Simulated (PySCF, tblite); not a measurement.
# C₄H₁₃BN₂: changes of charge, electronic excitations, part 3 of 3

tblite 0.8.0 and PySCF 2.14.0. Atoms count from 0.

## Step 16: Changes of charge: wB97X-D3(BJ)/ma-def2-TZVP

This step combines the energies above: geometries from PBE0-D3(BJ)/def2-SVP, zero-point and thermal terms from PBE0-D3(BJ)/def2-SVP.

What the job is given:

```
{"job": {"kind": "rx", "dirs": [1], "geom": {"xc": "PBE0", "basis": "def2-SVP", "d3": "d3bj", "grid": 1}, "hess": 1, "level": {"xc": "wB97X", "basis": "ma-def2-TZVP", "d3": "d3bj", "solvents": ["N,N-dimethylformamide"]}}, "charge": 0, "multiplicity": 1}
C      2.265285    -0.457607     1.286090
N      1.231397    -0.172909     0.323867
C      1.676262    -0.297987    -1.039455
B     -0.058226     0.232694     0.763909
N     -1.255583     0.276064    -0.001626
C     -1.501366    -0.388084    -1.254780
C     -2.402282     0.993692     0.494024
H      3.161239     0.170268     1.116835
H      1.897264    -0.267438     2.302608
H      2.595914    -1.513113     1.238022
H      1.813915    -1.350263    -1.358117
H      0.974843     0.182145    -1.732089
H      2.653812     0.202888    -1.166344
H     -0.146569     0.581358     1.924020
H     -2.468525    -0.922693    -1.216906
H     -0.727502    -1.134949    -1.468070
H     -1.556668     0.309798    -2.113637
H     -3.287028     0.334117     0.582756
H     -2.686883     1.829498    -0.173812
H     -2.184584     1.414583     1.484124
```

Output (the driver's rows laid out field by field):

```text
ionisation and electron attachment, wB97X-D3(BJ)/ma-def2-TZVP // PBE0-D3(BJ)/def2-SVP

row 1
  change                  oxidation
  charge                  1
  multiplicity            2
  vertical_ev             7.9244
  vertical_s2             0.786
  formula                 C4H13BN2
  smiles                  CN(C)B[N+](C)C
  kept                    yes
  pieces                  1
  point_group             C2
  adiabatic_electronic_ev 7.8202
  adiabatic_ev            7.7878
  free_energy_ev          7.76
  s2                      0.787
  bonds_moved             3 13 1.215 1.2; 3 4 1.422 1.432; 1 3 1.422 1.431; 0 1 1.441 1.447
  spin_on                 4 N 0.527; 1 N 0.525; 3 B -0.197
  charge_moved            4 N 0.225; 1 N 0.225
  vertical_back_ev        7.7713
  relaxation_parent_ev    0.0489
  relaxation_ion_ev       0.1042
  reorganisation_ev       0.1531
  solution                solvent N,N-dimethylformamide, absolute_potential_v 5.6709, solvation_parent_kj -7.76, solvation_ion_kj -209.32
```

Wall time 56 min (1 thread of Intel Xeon Platinum 8259CL at 2.50GHz, shared host); peak memory 1.7 GiB.

Energy taken up on oxidation, or given off on reduction (eV; adiabatic with zero-point energy):

```
                    change         product  vertical  adiabatic  free energy  reorganisation  ⟨S²⟩
oxidation (multiplicity 2)  CN(C)B[N+](C)C      7.92       7.79         7.76            0.15  0.79
```

On oxidation to multiplicity 2 charge changes most on N4 (+0.23 e), N1 (+0.23 e); the spin sits on N4 (0.53), N1 (0.53), B3 (-0.20); the bond B3–H13 goes from 1.215 to 1.200 Å; the absolute potential is 5.67 V in N,N-dimethylformamide.

## Step 17: Electronic excitations: TDDFT B3LYP/def2-SVPD

Settings changed since step 16:

```diff
@@ -1,2 +1,2 @@
-{"job": {"kind": "rx", "dirs": [1], "geom": {"xc": "PBE0", "basis": "def2-SVP", "d3": "d3bj", "grid": 1}, "hess": 1, "level": {"xc": "wB97X", "basis": "ma-def2-TZVP", "d3": "d3bj", "solvents": ["N,N-dimethylformamide"]}}, "charge": 0, "multiplicity": 1}
+{"job": {"kind": "uv", "xc": "B3LYP", "basis": "def2-SVPD", "nstates": 6, "ntriplets": 0}, "charge": 0, "multiplicity": 1}
 C      2.265285    -0.457607     1.286090
```

With the program's defaults for keys left out, this is: TDDFT B3LYP/def2-SVPD, vertical, gas phase, core orbitals frozen in the response.

The program printed:

```text
coarse grid: 15616 points
cycle   1  E = -294.3732736132  dE =  4.490e-01  |g| = 4.187e-01  |ddm| = 8.433e+00
cycle   2  E = -294.3494035571  dE =  2.387e-02  |g| = 5.317e-01  |ddm| = 1.632e+00
cycle   3  E = -294.4217285416  dE = -7.232e-02  |g| = 8.279e-02  |ddm| = 7.954e-01
cycle   4  E = -294.4230296419  dE = -1.301e-03  |g| = 2.786e-02  |ddm| = 1.497e-01
cycle   5  E = -294.4232038543  dE = -1.742e-04  |g| = 4.509e-03  |ddm| = 4.606e-02
cycle   6  E = -294.4232082062  dE = -4.352e-06  |g| = 1.271e-03  |ddm| = 1.177e-02
final grid: 147864 points
cycle   7  E = -294.4716101109  dE = -6.584e-05  |g| = 7.515e-03  |ddm| = 2.298e-01
cycle   8  E = -294.4715990722  dE =  1.104e-05  |g| = 1.013e-02  |ddm| = 3.334e-02
cycle   9  E = -294.4716243923  dE = -2.532e-05  |g| = 9.378e-04  |ddm| = 1.607e-02
cycle  10  E = -294.4716245695  dE = -1.772e-07  |g| = 2.310e-04  |ddm| = 1.762e-03
cycle  11  E = -294.4716245800  dE = -1.057e-08  |g| = 4.480e-05  |ddm| = 5.078e-04
cycle  12  E = -294.4716245805  dE = -4.311e-10  |g| = 1.711e-05  |ddm| = 1.482e-04
converged SCF energy = -294.4716245805

Static polarisability (au): isotropic 86.192, principal 67.068 85.180 106.329

Singlet excitations
state   eV       nm        f      main configurations
  1   5.1365    241.4   0.00514   H->L 0.99
  2   5.7783    214.6   0.04213   H->L+1 0.83, H->L+2 0.15
  3   5.9161    209.6   0.22562   H->L+2 0.82, H->L+1 0.15
  4   6.1638    201.1   0.00000   H->L+3 0.99
  5   6.5752    188.6   0.00002   H->L+4 0.97
  6   6.6949    185.2   0.01847   H->L+5 0.56, H-1->L 0.38
```

Wall time 41 s (1 thread of Intel Xeon Platinum 8259CL at 2.50GHz, shared host); peak memory 1 GiB.

Frontier orbitals and where they lie:

```
orbital     eV                      atoms
 HOMO−3  -9.64  C5 15 %, C2 15 %, N4 10 %
 HOMO−2  -8.94  B3 35 %, H13 33 %, N1 7 %
 HOMO−1  -7.26  N4 24 %, N1 24 %, B3 15 %
   HOMO  -5.71   N1 30 %, N4 30 %, B3 5 %
   LUMO   0.28  B3 24 %, C5 10 %, C2 10 %
 LUMO+1   0.85  B3 15 %, C6 11 %, C0 11 %
 LUMO+2   0.92  B3 16 %, H12 8 %, H14 8 %
```

With each of the 6 states as a Gaussian band of 0.4 eV half-width at 1/e, the curve within the window shown has maxima at 210 nm (ε 11,000) L/(mol cm). Beyond the last state computed it falls off for lack of states. The curve at chosen wavelengths:

(nm, ε (L/mol/cm)): (177, 433), (181, 701), (185, 968), (189, 1432), (192, 2163), (196, 3919), (200, 6428), (204, 8943), (208, 10490), (212, 10504), (215, 9569), (219, 7555), (223, 5333), (227, 3432), (231, 2064), (235, 1200), (238, 803), (242, 490), (246, 320), (250, 222), (254, 158), (258, 111), (261, 84), (265, 56), (269, 36), (273, 22)

Further results of this job:

```
           property  computed
  dipole moment (D)      1.06
polarisability (Å³)     12.77
 HOMO–LUMO gap (eV)      5.99
      −ε(HOMO) (eV)      5.71
```

## Step 18: Spectra of the species

Settings changed since step 17:

```diff
@@ -1,2 +1,2 @@
-{"job": {"kind": "uv", "xc": "B3LYP", "basis": "def2-SVPD", "nstates": 6, "ntriplets": 0}, "charge": 0, "multiplicity": 1}
+{"job": {"kind": "rx", "dirs": [1], "geom": {"xc": "PBE0", "basis": "def2-SVP", "d3": "d3bj", "grid": 1}, "hess": 1, "level": {"xc": "wB97X", "basis": "ma-def2-TZVP", "d3": "d3bj", "solvents": ["N,N-dimethylformamide"]}, "spectra": true}, "charge": 0, "multiplicity": 1}
 C      2.265285    -0.457607     1.286090
```

The program printed:

```text
uv CN(C)BN(C)C +0: TDDFT B3LYP/def2-SVPD, vertical, gas phase, core orbitals frozen in the response
```

Run time: 41 s. Hardware: 1 thread of Intel Xeon Platinum 8259CL at 2.50GHz, shared host; peak memory 1 GiB.

This step only lists the spectra that were run on the species above.

## Step 19: Outcome

This closing draws on all 3 parts.

| quantity | value |
| --- | --- |
| strongest single infrared mode (GFN2-xTB) | 1463 cm⁻¹, 214 km/mol |
| zero-point energy (GFN2-xTB) | 109.8 kcal/mol |
| point group | C2 |
| rotational constants (main isotopes) | 4.78, 1.54, 1.24 GHz |
| ionisation energy (wB97X-D3(BJ)/ma-def2-TZVP) | vertical 7.92 eV, adiabatic 7.79 eV |
| lowest singlet (B3LYP/def2-SVPD) | 5.14 eV (241 nm), f = 0.005 |
| brightest single state of those computed | state 3, 5.92 eV, f = 0.226 |

No mode is imaginary among the 54: a minimum at this level. The strongest single mode, at 1463 cm⁻¹, has its largest shares on B3, H16 and H10 (the list is cut at 3 atoms). Unscaled tight-binding wavenumbers are off by several per cent, some by more. Its intensities can rank the bands wrongly. The optimisation took 3 steps and gained 0.063 eV; among the close pairs (by a distance rule), B3–H13 changed most, from 1.178 to 1.215 Å (PBE0/def2-SVP). At wB97X-D3(BJ)/ma-def2-TZVP, relaxation with the zero-point term after oxidation moves the energy taken up from 7.92 eV (vertical) to 7.79 eV (adiabatic, with zero-point energy). The first singlet state (HOMO→LUMO 0.99) lies at 5.14 eV and is weak; of the 6 states computed, the strongest absorption comes from state 3 at 5.92 eV. States above −ε(HOMO) lie where TDDFT describes them poorly and they hang on the basis; the brightest is among them.
